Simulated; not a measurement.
# LaN3F: what a guessed cell relaxes into

The task: take a trial cell of LaN3F to zero force and stress.

Method: DFT PBE, scalar-relativistic, plane waves, PAW.

## (1) The structure to begin with

Symmetry: Pm-3m, No. 221, cubic system. Conventional cell: a = 4.259 Å, b = 4.259 Å, c = 4.259 Å, α = 90.00°, β = 90.00°, γ = 90.00°. Around La (site symmetry m-3m) lie 6 N at 2.13 Å. N (site symmetry 4/mmm) has 2 La at 2.13 Å as nearest neighbours. F (site symmetry m-3m) has 12 N at 3.01 Å as nearest neighbours.

As a file:

```cif
data_structure
_symmetry_space_group_name_H-M 'P 1'
_symmetry_Int_Tables_number 1
_cell_length_a 4.2587
_cell_length_b 4.2587
_cell_length_c 4.2587
_cell_angle_alpha 90.000
_cell_angle_beta 90.000
_cell_angle_gamma 90.000
_cell_volume 77.24
loop_
_atom_site_label
_atom_site_type_symbol
_atom_site_fract_x
_atom_site_fract_y
_atom_site_fract_z
_atom_site_occupancy
La1 La 0.50000 0.50000 0.50000 1
N1 N 0.50000 0.50000 0.00000 1
N2 N 0.00000 0.50000 0.50000 1
N3 N 0.50000 0.00000 0.50000 1
F1 F 0.00000 0.00000 0.00000 1
```

A structure generator made this guess: species swapped into a database cell of Nd3InC (Pm-3m, No. 221), with N on the Nd sites, F on the In sites and La on the C sites. Its size is a rough estimate.

## (2) Probe: one point on a coarse mesh

input.yaml

```yaml
crystal:
  lattice:
    - [4.25866708, 0.0, 0.0]
    - [0.0, 4.25866708, 0.0]
    - [0.0, 0.0, 4.25866708]
  atoms:
    - { symbol: La, position: [0.5, 0.5, 0.5] }
    - { symbol: "N", position: [0.5, 0.5, 0.0] }
    - { symbol: "N", position: [0.0, 0.5, 0.5] }
    - { symbol: "N", position: [0.5, 0.0, 0.5] }
    - { symbol: F, position: [0.0, 0.0, 0.0] }
basis:
  ecutwfc: 420
kpoints:
  mp_grid: { grid: [4, 4, 4] }
hamiltonian:
  xc: pbe
scf:
  occupations: { method: gaussian, width: 0.1 }
  lower_state_search: "off"
output:
  forces: true
  stress: true
  eigenvalues: true
```

On the command line:

```sh
$ dft run input.yaml --threads 1 --pin off --max-ram 2560MiB --backend cpu --events-out ev --progress --plain --runs-dir out
```

Standard output, cut to the lines that bear on the results:

```text
[...]
SCF converged after 10 iterations
Free energy (F): -8197.984968 eV
[...]
E sigma→0 (E₀):  -8197.976428 eV
Entropy (-TS):   -0.017079 eV (-3.416 meV/atom)
Fermi energy:    4.133405 eV
[...]
--- Forces (eV/Å), atoms counted from 1 ---
  atom   1  La     0.00000000    -0.00000000     0.00000000
  atom   2  N      0.00000000     0.00000000    -0.00000000
  atom   3  N      0.00000000    -0.00000000    -0.00000000
  atom   4  N      0.00000000    -0.00000000    -0.00000000
  atom   5  F      0.00000000    -0.00000000     0.00000000
[...]
--- Stress (GPa, compression-positive) ---
        3.771341       0.000000       0.000000
        0.000000       3.771341       0.000000
        0.000000       0.000000       3.771341
  P = ⅓ Tr σ = 3.7713 GPa (37.713 kbar)
--- Band table (eV; the first three rows and the last of 10) ---
  k-point 0: bands = ["-25.4354", "-15.1672", "-10.2322", "-10.2322", "-10.2322", "-8.6437", "-8.6437", "-7.6122", "2.7327", "2.7327", "2.7327", "3.7079", "3.7079", "3.7079", "4.1848", "4.1848", "4.1848", "6.3264", "6.3264", "6.3264", "10.1743", "10.2276"]
[...]
```

Wall time 2.2 s (1 thread of Intel Xeon at 2.70GHz, shared host); peak memory 0.35 GiB.

The probe gives pressure 3.8 GPa, largest force 0.00 eV/Å, gap on this mesh none (metal). The relaxation goes to the converged mesh at once.

(Continued in part 2 of 3.)
